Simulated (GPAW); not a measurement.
# NiO2 (R-3m) in GPAW: notebook

One crystal, NiO2, is run at these levels: PBEsol, PBE; tasks: band structure, dielectric tensor.

Program: GPAW 26.7.0. These are calculated values, not measurements. Logs are shortened: lines on timing, memory, paths and dates and some standing lists are left out, and cuts for length are marked. The log counts tension as positive stress, the text compression.

## Step 1: Starting point

It takes space group R-3m (No. 166, trigonal). The conventional cell has a = 2.804 Å, b = 2.804 Å, c = 20.923 Å, α = 90.00°, β = 90.00°, γ = 120.00°. Ni (site symmetry -3m) has 6 O at 1.88 Å as nearest neighbours. O (site symmetry 3m) has 3 Ni at 1.88 Å as nearest neighbours.

The cell comes from a database or a generator and needn't be the stable form of this composition.

## Step 2: Band structure, PBEsol, collinear spin, ferromagnetic start

The input, run.py:

```python
from ase import Atoms
from ase.dft.bandgap import bandgap
from ase.io import write
from ase.units import GPa
from ase.parallel import parprint
from gpaw import GPAW, PW, setup_paths

setup_paths.insert(0, '.')

atoms = Atoms(['Ni', 'O', 'O'],
              cell=[[1.4021288975, 0.8095194964, 6.9742947559],
                    [-1.4021288975, 0.8095194964, 6.9742947559],
                    [0.0, -1.6190389928, 6.9742947559]],
              scaled_positions=[[0.0, 0.0, 0.0],
                                [0.378789, 0.378789, 0.378789],
                                [0.621211, 0.621211, 0.621211]],
              pbc=True)
atoms.set_initial_magnetic_moments([1.0, 0.0, 0.0])

calc = GPAW(mode=PW(800),
            xc='PBEsol',
            kpts={'size': (7, 7, 7), 'gamma': True},
            occupations={'name': 'fermi-dirac', 'width': 0.05},
            nbands=26,
            convergence={'density': 1e-05, 'energy': 1e-05},
            maxiter=150,
            txt='gpaw.txt')
atoms.calc = calc
energy = atoms.get_potential_energy()
forces = atoms.get_forces()
stress = atoms.get_stress()
calc.write('gs.gpw')
write('result.traj', atoms)
parprint(f'Energy: {energy:.6f} eV')
parprint('Forces (eV/A):')
parprint(forces.round(4))
parprint('Stress (GPa):', (stress / GPa).round(3))
parprint('Moments:', calc.get_magnetic_moments().round(3))
parprint('Fermi level:', round(calc.get_fermi_level(), 4), 'eV')
parprint(f'Gap: {bandgap(calc)[0]:.4f} eV, direct: {bandgap(calc, direct=True)[0]:.4f} eV')

path = atoms.cell.bandpath('GLB1,BZGX,QFP1Z,LP', npoints=80, eps=1e-4)
bs_calc = calc.fixed_density(kpts=path, symmetry='off', nbands=39,
                             convergence={'bands': 'CBM+6.0', 'eigenstates': 1e-6}, txt='bands.txt')
bs = bs_calc.band_structure()
bs.write('bs.json')
parprint(f'Gap on the path: {bandgap(bs_calc)[0]:.4f} eV')
```

Potentials or basis: PAW data sets generated in the run's folder for this functional, pw.

Run with:

```
$ gpaw-setup -f PBEsol Ni O
$ OMP_NUM_THREADS=1 mpirun -n 4 gpaw python run.py
```

gpaw.txt:

```text
__  _  _
 | _ |_)|_||  |
 |__||  | ||/\| - 26.7.0

Input parameters:
  mode=PW(ecut=800.0),
  convergence={'density': 1e-05, 'energy': 1e-05},
  kpts=MonkhorstPack(size=(7, 7, 7), gamma=True),
  maxiter=150,
  nbands=26,
  occupations=Occupations(name='fermi-dirac', width=0.05),
  xc=XC(name='PBEsol')

Diagonalizing LCAO Hamiltonian
Converting LCAO to pw mode

       O

       O

       Ni

Atoms  # Å, Bohr magnetons
|   | symbol |        x |         y |         z |    initial magnetic moments |
|---|--------|----------|-----------|-----------|-----------------------------|
| 0 |     Ni | 0.000000 |  0.000000 |  0.000000 | ( 0.0000,  0.0000,  1.0000) |
| 1 |      O | 0.000000 | -0.000000 |  7.925358 | ( 0.0000,  0.0000,  0.0000) |
| 2 |      O | 0.000000 | -0.000000 | 12.997526 | ( 0.0000,  0.0000,  0.0000) |

Unit cell  # Å
| periodic |         x |         y |        z |  lengths |    angles |
|----------|-----------|-----------|----------|----------|-----------|
|      yes |  1.402129 |  0.809519 | 6.974295 | 7.159754 | 22.586988 |
|      yes | -1.402129 |  0.809519 | 6.974295 | 7.159754 | 22.586988 |
|      yes |  0.000000 | -1.619039 | 6.974295 | 7.159754 | 22.586988 |

Number of symmetries: 12
Symmetry operations  # r_c * U_cc + t_c -> r_c
|    | kind |            matrix            |
|----|------|------------------------------|
|  0 |  E   |  1, 0, 0,  0, 1, 0,  0, 0, 1 |
|  1 |  σ   |  1, 0, 0,  0, 0, 1,  0, 1, 0 |
|  2 |  σ   |  0, 1, 0,  1, 0, 0,  0, 0, 1 |
|  3 |  C3  |  0, 1, 0,  0, 0, 1,  1, 0, 0 |
|  4 |  C3  |  0, 0, 1,  1, 0, 0,  0, 1, 0 |
|  5 |  σ   |  0, 0, 1,  0, 1, 0,  1, 0, 0 |
|  6 |  C2  |  0, 0,-1,  0,-1, 0, -1, 0, 0 |
|  7 |  S6  |  0, 0,-1, -1, 0, 0,  0,-1, 0 |
|  8 |  S6  |  0,-1, 0,  0, 0,-1, -1, 0, 0 |
|  9 |  C2  |  0,-1, 0, -1, 0, 0,  0, 0,-1 |
| 10 |  C2  | -1, 0, 0,  0, 0,-1,  0,-1, 0 |
| 11 |  i   | -1, 0, 0,  0,-1, 0,  0, 0,-1 |

BZ-sampling:
  Number of BZ points: 343
  Number of IBZ points: 44

  Monkhorst-Pack size: [7, 7, 7]
  Monkhorst-Pack shift: [0, 0, 0]

K-points  # in reciprocal-cell coordinates
|     |                                coordinates |     weight |
|-----|--------------------------------------------|------------|
|   0 | (  0.00000000,   0.00000000,   0.00000000) | 0.00291545 |
|   1 | (  0.14285714,   0.00000000,  -0.14285714) | 0.01749271 |
|   2 | (  0.14285714,   0.00000000,   0.00000000) | 0.01749271 |
|   3 | (  0.14285714,   0.14285714,  -0.14285714) | 0.01749271 |
|   4 | (  0.14285714,   0.14285714,   0.00000000) | 0.01749271 |
|   5 | (  0.14285714,   0.14285714,   0.14285714) | 0.00583090 |
|   6 | (  0.28571429,  -0.14285714,  -0.14285714) | 0.01749271 |
|   7 | (  0.28571429,   0.00000000,  -0.28571429) | 0.01749271 |
|   8 | (  0.28571429,   0.00000000,  -0.14285714) | 0.03498542 |
|   9 | (  0.28571429,   0.00000000,   0.00000000) | 0.01749271 |
| ... |                                            |            |
|  43 | (  0.42857143,   0.42857143,   0.42857143) | 0.00583090 |

Plane wave coefficients: 2477
Cutoff: 800.0 eV

Spin-components: 2 (collinear spins)
Bands:           26
Projectors:      16
Spin-degeneracy: 1
Datatype:        complex128

Parallelization:
  kpt:    4
  domain: 1
  band:   1

Density:
  Valence electrons: 28.0
  Components: 2
  Grid points: [48 48 48]
  Charge: 0.0  # |e|

Potential:
  Grid points: [48 48 48]

species:
  Ni:
    name:    Nickel
    Z:       28.0
    valence: 16
    core:    12
    charge:  0.0  # [|e|]
    compensation charges:
      type: gauss
      rc: 0.36  # [Å]
      lmax: 2
    cutoffs:
      filter: 2.14  # [Å]
      core: 1.98  # [Å]
    projectors
    | kind |    occ | energy [eV] | rcut [Å] |
    |------|--------|-------------|----------|
    |   4s |  2.000 |      -5.661 |    1.164 |
    |   3p |  6.000 |     -71.261 |    1.207 |
    |   4p |  0.000 |      -1.193 |    1.207 |
    |   3d |  8.000 |      -8.901 |    1.138 |
    |    s |        |      21.550 |    1.164 |
    |    d |        |      18.310 |    1.138 |

    Using partial waves for Ni as LCAO basis

  O:
    name:    Oxygen
    Z:       8.0
    valence: 6
    core:    2
    charge:  0.0  # [|e|]
    compensation charges:
      type: gauss
      rc: 0.21  # [Å]
      lmax: 2
    cutoffs:
      filter: 1.17  # [Å]
      core: 0.83  # [Å]
    projectors
    | kind |    occ | energy [eV] | rcut [Å] |
    |------|--------|-------------|----------|
    |   2s |  2.000 |     -23.808 |    0.688 |
    |   2p |  4.000 |      -8.972 |    0.598 |
    |    s |        |       3.404 |    0.688 |
    |    p |        |      18.239 |    0.598 |
    |    d |        |       0.000 |    0.619 |

    Using partial waves for O as LCAO basis

Reference energy: -45400.522703  # eV

eigensolver:
  PPCG
  Converge bands: occupied
  niter=2

density mixing:
  MSR1-Mixer
  Pratt-step length: 0.05
  Maximum mixing coefficient: 0.75
  Old densities: 10
  SVD Regularization: 0.005
  Good broyden scale: 1.0
  Trust region scale: 1.0
  Backstep threshold: 4.0
  History deletion threshold: 6.0
  Fourier metric: weight=20.0, sigma=0.015

occupation numbers:
  Fermi-Dirac:
    width: 0.0500  # eV

poisson solver:
  ecut: 6400.0  # eV

xc functional:
  name: PBEsol with 2 nearest neighbor stencil

convergence criteria:
- Maximum integral of absolute [dens]ity change: 1e-05 electrons / valence electron
- Maximum [total energy] change in last 3 cyles: 1e-05 eV / valence electron
- Maximum integral of absolute [eigenst]ate change: 4e-08 eV^2 / valence electron
maximum number of iterations: 150

SCF iterations
|iter     | |      energy | eigst |  dens |  magmom |
|---------|-|-------------|-------|-------|---------|
|iter:   1| |  -22.058091 | +0.32 |       |  +1.0002|
|iter:   2| |  -21.326342 | -1.76 | -0.91 |  +0.9502|
|iter:   3| |  -20.853023 | -2.19 | -1.01 |  +0.7126|
|iter:   4| |  -20.871622 | -2.64 | -1.28 |  +0.3966|
|iter:   5| |  -20.877077 | -2.93 | -1.49 |  +0.1236|
|iter:   6| |  -20.883718 | -3.60 | -1.90 |  -0.0225|
|iter:   7| |  -20.884845 | -4.85 | -2.41 |  -0.0153|
|iter:   8| |  -20.885356 | -5.14 | -2.70 |  -0.0024|
|iter:   9| |  -20.885373 | -6.19 | -3.31 |  +0.0001|
|iter:  10| |  -20.885374c| -7.08 | -3.84 |  +0.0003|
|iter:  11| |  -20.885374c| -7.71c| -4.44 |  +0.0000|
|iter:  12| |  -20.885374c| -8.21c| -5.07c|  +0.0000|

Converged in 12 steps
Energy contributions relative to reference atoms: (reference = -45400.522703)

Energy contributions:
  Kinetic:          14.814223
  Coulomb:         -15.921132
  Zero:              0.436267
  External:          0.000000
  Xc:              -20.214731
  Entropy:          -0.000001
  Spinorbit:         0.000000
  ----------------------------
  Free energy:     -20.885375
  Extrapolated:    -20.885374

dipole moment: (-0.000000, 0.000000, -44.120660)  # |e|*Ang

Total magnetic moment: (0.000000, 0.000000, 0.000002)

Local magnetic moments
|        x |        y |         z |
|----------|----------|-----------|
| 0.000000 | 0.000000 | -0.000003 |  # Ni   0
| 0.000000 | 0.000000 |  0.000001 |  # O    1
| 0.000000 | 0.000000 |  0.000001 |  # O    2

Fermi level: -0.166
Eigenvalues  # (at kpt = [0.000, 0.000, 0.000])
| band index |      eig [eV] | occ [0-1] |      eig [eV] | occ [0-1] |
|------------|---------------|-----------|---------------|-----------|
|          0 |       -65.145 |     1.000 |       -65.145 |     1.000 |
|        ... |               |           |               |           |
|          6 |        -6.139 |     1.000 |        -6.139 |     1.000 |
|          7 |        -6.125 |     1.000 |        -6.125 |     1.000 |
|          8 |        -2.765 |     1.000 |        -2.765 |     1.000 |
|          9 |        -2.762 |     1.000 |        -2.762 |     1.000 |
|         10 |        -2.090 |     1.000 |        -2.090 |     1.000 |
|         11 |        -1.782 |     1.000 |        -1.782 |     1.000 |
[... 8 lines left out ...]
|         20 |        18.751 |     0.000 |        18.751 |     0.000 |
|         21 |        18.751 |     0.000 |        18.751 |     0.000 |
|        ... |               |           |               |           |
|         25 |        23.818 |     0.000 |        23.818 |     0.000 |

Gap: 1.285 eV
Transition (v -> c):
  (s=0, k=37, n=13, [0.43, 0.43, -0.43]) -> (s=1, k=41, n=14, [0.43, 0.43, 0.14])
Direct/indirect transitions are different
Direct gap: 1.600 eV
Transition at: (s=0->1, k=41, n=13, [0.43, 0.43, 0.14])

Forces  # eV/Ang
|        x |        y |        z |
|----------|----------|----------|
| -0.00000 |  0.00000 | -0.00000 |  # Ni   0
| -0.00000 |  0.00000 | -0.22425 |  # O    1
|  0.00000 | -0.00000 |  0.22425 |  # O    2

Stress tensor  # eV/Ang^3
|         x |         y |        z |
|-----------|-----------|----------|
|  0.008290 | -0.000000 | 0.000000 |
| -0.000000 |  0.008290 | 0.000000 |
|  0.000000 |  0.000000 | 0.009805 |

# Writing to gs.gpw (mode='')
```

Run time: 4.5 min. Hardware: 4 MPI ranks of Intel Xeon Platinum 8259CL at 2.50GHz (Skylake/Cascade Lake), shared host; peak memory 0.59 GiB.

What came out:

```yaml
Free_energy: -20.8854 eV
Pressure: -1.4 GPa
Largest_force: 0.224 eV/Å
Band_gap_on_the_k_mesh: 1.29 eV, indirect (least direct gap 1.60 eV)
Band_gap_along_the_path: 1.28 eV, indirect (least direct gap 1.48 eV)
Net_moment: 0.00 μB per cell
```

Forces in eV/Å, atoms in the order of the input:
```
Ni   0.000  0.000  0.000
O    0.000  0.000 -0.224
O    0.000  0.000  0.224
```

Levels at the corners of the path, in eV from the valence-band top:
Spin up:
```csv
point,band 11,band 12,band 13,band 14,band 15,band 16,band 17
Γ,-1.28,-0.97,-0.97,-0.11,2.40,2.40,6.94
L,-1.76,-1.55,-1.49,-0.88,1.76,2.29,11.94
B1,-2.74,-1.62,-0.65,-0.57,1.63,1.64,14.04
B,-2.74,-1.62,-0.65,-0.57,1.63,1.64,14.04
Z,-1.33,-0.97,-0.97,-0.09,2.40,2.40,7.76
Γ,-1.28,-0.97,-0.97,-0.11,2.40,2.40,6.94
X,-2.75,-1.62,-0.63,-0.59,1.63,1.64,14.15
Q,-2.75,-1.62,-0.63,-0.59,1.63,1.64,14.15
F,-1.75,-1.55,-1.49,-0.88,1.76,2.29,12.19
P1,-1.76,-1.55,-1.48,-0.88,1.76,2.29,11.98
Z,-1.33,-0.97,-0.97,-0.09,2.40,2.40,7.76
L,-1.76,-1.55,-1.49,-0.88,1.76,2.29,11.94
P,-1.76,-1.54,-1.48,-0.88,1.75,2.29,11.98
```
Spin down:
| point | band 11 | band 12 | band 13 | band 14 | band 15 | band 16 | band 17 |
| --- | --- | --- | --- | --- | --- | --- | --- |
| Γ | -1.28 | -0.97 | -0.97 | -0.11 | 2.40 | 2.40 | 6.94 |
| L | -1.76 | -1.55 | -1.49 | -0.88 | 1.76 | 2.29 | 11.94 |
| B1 | -2.74 | -1.62 | -0.65 | -0.57 | 1.63 | 1.64 | 14.04 |
| B | -2.74 | -1.62 | -0.65 | -0.57 | 1.63 | 1.64 | 14.04 |
| Z | -1.33 | -0.97 | -0.97 | -0.09 | 2.40 | 2.40 | 7.76 |
| Γ | -1.28 | -0.97 | -0.97 | -0.11 | 2.40 | 2.40 | 6.94 |
| X | -2.75 | -1.62 | -0.63 | -0.59 | 1.63 | 1.64 | 14.15 |
| Q | -2.75 | -1.62 | -0.63 | -0.59 | 1.63 | 1.64 | 14.15 |
| F | -1.75 | -1.55 | -1.49 | -0.88 | 1.76 | 2.29 | 12.19 |
| P1 | -1.76 | -1.55 | -1.48 | -0.88 | 1.76 | 2.29 | 11.98 |
| Z | -1.33 | -0.97 | -0.97 | -0.09 | 2.40 | 2.40 | 7.76 |
| L | -1.76 | -1.55 | -1.49 | -0.88 | 1.76 | 2.29 | 11.94 |
| P | -1.76 | -1.54 | -1.48 | -0.88 | 1.75 | 2.29 | 11.98 |

Caveat: the stock nickel data set gives pressures a few GPa off other programs; the run has no moments, though such compounds are often magnetic; a magnetic state may lie lower; the program warned that so skewed a cell can give wrong results. Expect the measured gap to be larger: semilocal functionals such as PBEsol lack the derivative discontinuity.

(Continued in part 2 of 2.)
